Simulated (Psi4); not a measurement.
# InHCl2 (SMILES [Cl][InH][Cl]) at wB97X/def2-SVPD (core potential)

Aim: the vertical singlet–triplet gap of InHCl2 at wB97X/def2-SVPD (core potential), from 2 runs. 

Program for the calculation: Psi4 1.11.

**1. The molecule**

The species is InHCl2 (4 atoms), meant as a singlet with charge 0. As SMILES, `[Cl][InH][Cl]`. The coordinates come from a PBE0-D4/def2-TZVP relaxation.

Bond lengths: Cl1–In2 2.312 Å, In2–Cl3 2.312 Å, In2–H4 1.694 Å. Angles: Cl1–In2–Cl3 111.9°, Cl1–In2–H4 124.1°, Cl3–In2–H4 124.1°.

**2. The energy at wB97X/def2-SVPD (core potential)**

Input file calc.py:

```python
import psi4

psi4.set_memory('1600 MB')
psi4.set_num_threads(1)
psi4.core.set_output_file('cl2hin.out', False)

m = psi4.geometry("""
0 1
Cl    -3.41530203     1.33943788    -1.87574215
In     0.28289200     0.24982179     0.18065782
Cl     1.01667266    -4.05535226     0.03741658
H      2.22080614     2.35195313     1.61930632
units au
symmetry c1
no_reorient
no_com
""")

options = {'basis': 'def2-SVPD', 'puream': True, 'e_convergence': 1e-09, 'd_convergence': 1e-08, 'scf_type': 'pk', 'dft_radial_points': 99, 'dft_spherical_points': 590}
psi4.set_options(options)

energy_value, wavefunction = psi4.energy('wb97x', molecule=m, return_wfn=True)
psi4.oeprop(wavefunction, 'QUADRUPOLE', 'MULLIKEN_CHARGES', 'MAYER_INDICES', title='WB97X')
print(f'total energy {energy_value:.8f} hartree = {energy_value * 27.211386:.5f} eV')
```

Run with:

```bash
python calc.py
```

cl2hin.out:

```text
=> Loading Basis Set <=

    Name: DEF2-SVPD
    Role: ORBITAL
    Keyword: BASIS

    !!!  WARNING: ECP capability is in beta. Please check occupations closely.  !!!

         ---------------------------------------------------------
                                   SCF
                              RKS Reference
                        1 Threads,   1525 MiB Core
         ---------------------------------------------------------

  ==> Geometry <==

    Molecular point group: c1
    Full point group: C1

    Geometry (in Bohr), charge = 0, multiplicity = 1:

       Center              X                  Y                   Z               Mass
    ------------   -----------------  -----------------  -----------------  -----------------
         CL          -3.415302030000     1.339437880000    -1.875742150000    34.968852682000
         IN           0.282892000000     0.249821790000     0.180657820000   114.903878776000
         CL           1.016672660000    -4.055352260000     0.037416580000    34.968852682000
         H            2.220806140000     2.351953130000     1.619306320000     1.007825032230

  Running in c1 symmetry.

  Rotational constants: A =      0.18712  B =      0.06568  C =      0.04862 [cm^-1]
  Rotational constants: A =   5609.75399  B =   1968.97197  C =   1457.55582 [MHz]
  Nuclear repulsion =  214.953731256332560

  Charge       = 0
  Multiplicity = 1
  Electrons    = 56
  Nalpha       = 28
  Nbeta        = 28

  ==> Algorithm <==

  SCF Algorithm Type is PK.
  DIIS enabled.
  MOM disabled.
  Fractional occupation disabled.
  Guess Type is SAD.
  Energy threshold   = 1.00e-09
  Density threshold  = 1.00e-08
  Integral threshold = 1.00e-12

  ==> Primary Basis <==

  Basis Set: DEF2-SVPD
    Blend: DEF2-SVPD
    Number of shells: 38
    Number of basis functions: 94
    Number of Cartesian functions: 101
    Spherical Harmonics?: true
    Max angular momentum: 2

  Core potential: DEF2-SVPD
    Number of shells: 4
    Number of ECP primitives: 18
    Number of ECP core electrons: 28
    Max angular momentum: 3

  ==> DFT Potential <==

   => LibXC <=

    Version 7.1.2

   => Composite Functional: WB97X <=

    wB97X Hyb-GGA Exchange-Correlation Functional

    Deriv               =              1
    GGA                 =           TRUE
    Meta                =          FALSE

    Exchange Hybrid     =           TRUE
    MP2 Hybrid          =          FALSE

   => Exchange-Correlation Functionals <=

    1.0000   wB97X range-separated functional

   => Exact (HF) Exchange <=

    0.8423            HF,LR [omega = 0.3000]
    0.1577               HF

   => LibXC Density Thresholds  <==

    XC_HYB_GGA_XC_WB97X:  1.00E-14

   => Molecular Quadrature <=

    Radial Scheme          =       TREUTLER
    Pruning Scheme         =           NONE
    Nuclear Scheme         =       TREUTLER

    Blocking Scheme        =         OCTREE
    BS radius alpha        =              1
    Pruning alpha          =              1
    Radial Points          =             99
    Spherical Points       =            590
    Total Points           =         225234
    Total Blocks           =           1780
    Max Points             =            256
    Max Functions          =             92
    Weights Tolerance      =       1.00E-15

  ==> Integral Setup <==

  Using in-core PK algorithm.
   Calculation information:
      Number of atoms:                   4
      Number of AO shells:              38
      Number of primitives:             73
      Number of atomic orbitals:       101
      Number of basis functions:        94

      Integral cutoff                 1.00e-12
      Number of threads:                 1

  Performing in-core PK
  Using 29911035 doubles for integral storage.
  We computed 252858 shell quartets total.
  Whereas there are 274911 unique shell quartets.

  Computing range-separated integrals for PK
  We computed 252858 wK shell quartets total.
  Whereas there are 274911 wK unique shell quartets.

  ==> DiskJK: Disk-Based J/K Matrices <==

    J tasked:                  Yes
    K tasked:                  Yes
    wK tasked:                 Yes
    Omega:               3.000E-01
    Memory [MiB]:              653
    Schwarz Cutoff:          1E-12

  Cached 100.0% of DFT collocation blocks in 0.480 [GiB].

  Minimum eigenvalue in the overlap matrix is 1.7142044203E-03.
  Reciprocal condition number of the overlap matrix is 2.9832836265E-04.
    Using symmetric orthogonalization.

  ==> Pre-Iterations <==

  SCF Guess: Superposition of Atomic Densities via on-the-fly atomic UHF (no occupation information).

   -------------------------
    Irrep   Nso     Nmo
   -------------------------
     A         94      94
   -------------------------
    Total      94      94
   -------------------------

  ==> Iterations <==

                        Total Energy        Delta E     RMS |[F,P]|

   @RKS iter SAD: -1109.79582774810501   -1.10980e+03   0.00000e+00
   @RKS iter   1: -1110.90946748757597   -1.11364e+00   4.12764e-03 ADIIS/DIIS
   @RKS iter   2: -1110.96665192417481   -5.71844e-02   2.12903e-03 ADIIS/DIIS
   @RKS iter   3: -1110.98298588112425   -1.63340e-02   1.44498e-04 ADIIS/DIIS
   @RKS iter   4: -1110.98310152000749   -1.15639e-04   6.26298e-05 DIIS
   @RKS iter   5: -1110.98312551877257   -2.39988e-05   1.41720e-05 DIIS
   @RKS iter   6: -1110.98312777689102   -2.25812e-06   3.00668e-06 DIIS
   @RKS iter   7: -1110.98312788724593   -1.10355e-07   8.02259e-07 DIIS
   @RKS iter   8: -1110.98312789518172   -7.93580e-09   1.82652e-07 DIIS
   @RKS iter   9: -1110.98312789571037   -5.28644e-10   3.87752e-08 DIIS
   @RKS iter  10: -1110.98312789573129   -2.09184e-11   1.69846e-08 DIIS
   @RKS iter  11: -1110.98312789573311   -1.81899e-12   3.08672e-09 DIIS
  Energy and wave function converged.

  ==> Post-Iterations <==

   Electrons on quadrature grid:
      Ntotal   =   56.0000014781 ; deviation = 1.478e-06

    Orbital Energies [Eh]
    ---------------------

    Doubly Occupied:

       1A   -101.474475     2A   -101.474468     3A     -9.544778
       4A     -9.544770     5A     -7.310371     6A     -7.310357
       7A     -7.304849     8A     -7.304841     9A     -7.303960
      10A     -7.303951    11A     -4.844056    12A     -3.259606
      13A     -3.251330    14A     -3.248532    15A     -0.974119
      16A     -0.971536    17A     -0.943803    18A     -0.943409
      19A     -0.940565    20A     -0.912327    21A     -0.893048
      22A     -0.573276    23A     -0.471490    24A     -0.466105
      25A     -0.442811    26A     -0.427300    27A     -0.420624
      28A     -0.419391

    Virtual:

      29A     -0.008527    30A      0.001283    31A      0.055635
      32A      0.066205    33A      0.117276    34A      0.121356
      35A      0.122799    36A      0.141175    37A      0.141459
      38A      0.152294    39A      0.164540    40A      0.174199
      41A      0.174398    42A      0.191959    43A      0.204942
      44A      0.209322    45A      0.232346    46A      0.240744
      47A      0.262593    48A      0.276971    49A      0.286174
      50A      0.301127    51A      0.316962    52A      0.323229
      53A      0.334699    54A      0.335777    55A      0.347850
      56A      0.355081    57A      0.374606    58A      0.397281
      59A      0.419565    60A      0.445924    61A      0.520765
      62A      0.531776    63A      0.568161    64A      0.602815
      65A      0.606801    66A      0.618925    67A      0.684373
      68A      0.733914    69A      0.903710    70A      0.950626
      71A      0.969941    72A      1.070527    73A      1.072215
      74A      1.080963    75A      1.091033    76A      1.092785
      77A      1.093977    78A      1.107369    79A      1.132261
      80A      1.150070    81A      1.155267    82A      1.171296
      83A      1.178183    84A      1.242290    85A      1.264053
      86A      1.477479    87A      1.506243    88A      1.742488
      89A      1.802461    90A      1.999721    91A     16.282617
      92A     17.641227    93A     17.801614    94A     61.818895

    Final Occupation by Irrep:
              A
    DOCC [    28 ]
    NA   [    28 ]
    NB   [    28 ]

  @RKS Final Energy: -1110.98312789573311

   => Energetics <=

    Nuclear Repulsion Energy =            214.9537312563325600
    One-Electron Energy =               -2034.4584909444804453
    Two-Electron Energy =                 763.4092203890203336
    DFT Exchange-Correlation Energy =     -54.8875885966056316
    Empirical Dispersion Energy =           0.0000000000000000
    VV10 Nonlocal Energy =                  0.0000000000000000
    Total Energy =                      -1110.9831278957333325

Computation Completed

Properties will be evaluated at   0.000000,   0.000000,   0.000000 [a0]

Properties computed using the SCF density matrix

 Multipole Moments:

 ------------------------------------------------------------------------------------
     Multipole            Electronic (a.u.)      Nuclear  (a.u.)        Total (a.u.)
 ------------------------------------------------------------------------------------

 L = 1.  Multiply by 2.5417464519 to convert [e a0] to [Debye]
 Dipole X            :         33.2663752          -32.6151611            0.6512141
 Dipole Y            :         39.2788135          -38.5723337            0.7064797
 Dipole Z            :         26.3215024          -25.8384142            0.4830883
 Magnitude           :                                                    1.0754384

 ------------------------------------------------------------------------------------

	total time  =          8 seconds =       0.13 minutes

Properties will be evaluated at   0.000000,   0.000000,   0.000000 [a0]

Properties computed using the WB97X density matrix

 Multipole Moments:

 ------------------------------------------------------------------------------------
     Multipole            Electronic (a.u.)      Nuclear  (a.u.)        Total (a.u.)
 ------------------------------------------------------------------------------------

 L = 1.  Multiply by 2.5417464519 to convert [e a0] to [Debye]
 Dipole X            :         33.2663752          -32.6151611            0.6512141
 Dipole Y            :         39.2788135          -38.5723337            0.7064797
 Dipole Z            :         26.3215024          -25.8384142            0.4830883
 Magnitude           :                                                    1.0754384

 L = 2.  Multiply by 1.3450342976 to convert [e a0^2] to [Debye ang]
 Quadrupole XX       :       -261.4070073          222.4770568          -38.9299505
 Quadrupole XY       :        143.1408049         -141.1510053            1.9897996
 Quadrupole XZ       :       -116.7417915          114.2219337           -2.5198579
 Quadrupole YY       :       -357.6930425          316.9219014          -40.7711411
 Quadrupole YZ       :         40.8287414          -40.5347075            0.2940339
 Quadrupole ZZ       :        -98.8907636           63.1442816          -35.7464820
 Traceless XX        :        -22.0767362           21.6293102           -0.4474260
 Traceless YY        :       -118.3627714          116.0741548           -2.2886166
 Traceless ZZ        :        140.4395075         -137.7034650            2.7360426

 ------------------------------------------------------------------------------------
  Mulliken Charges: (a.u.)
   Center  Symbol    Alpha    Beta     Spin     Total
       1    CL     8.78157  8.78157  0.00000 -0.56315
       2    IN     9.94768  9.94768  0.00000  1.10465
       3    CL     8.78158  8.78158  0.00000 -0.56316
       4     H     0.48917  0.48917  0.00000  0.02166

   Total alpha = 28.00000, Total beta = 28.00000, Total charge =  0.00000

  Mayer Bond Indices:

  Irrep: 1 Size: 4 x 4

                 1                   2                   3                   4

    1     0.00000000000000     0.71461923016973     0.04429169698416     0.03748494802397
    2     0.71461923016973     0.00000000000000     0.71459704460557     1.01404487457341
    3     0.04429169698416     0.71459704460557     0.00000000000000     0.03748186554161
    4     0.03748494802397     1.01404487457341     0.03748186554161     0.00000000000000

  Atomic Valences:

 #  #
 Irrep: 1
      1:    0.796395875177859
      2:    2.443261149348712
      3:    0.796370607131345
      4:    1.089011688138996
```

Standard output:

```text
Memory set to   1.490 GiB by Python driver.
  Threads set to 1 by Python driver.
total energy -1110.98312790 hartree = -30231.39073 eV
```

Run time: 9.3 s. Hardware: 1 thread of Intel Xeon 6975P-C (Granite Rapids), shared host; peak memory 0.92 GiB.

(Continued in part 2 of 2.)
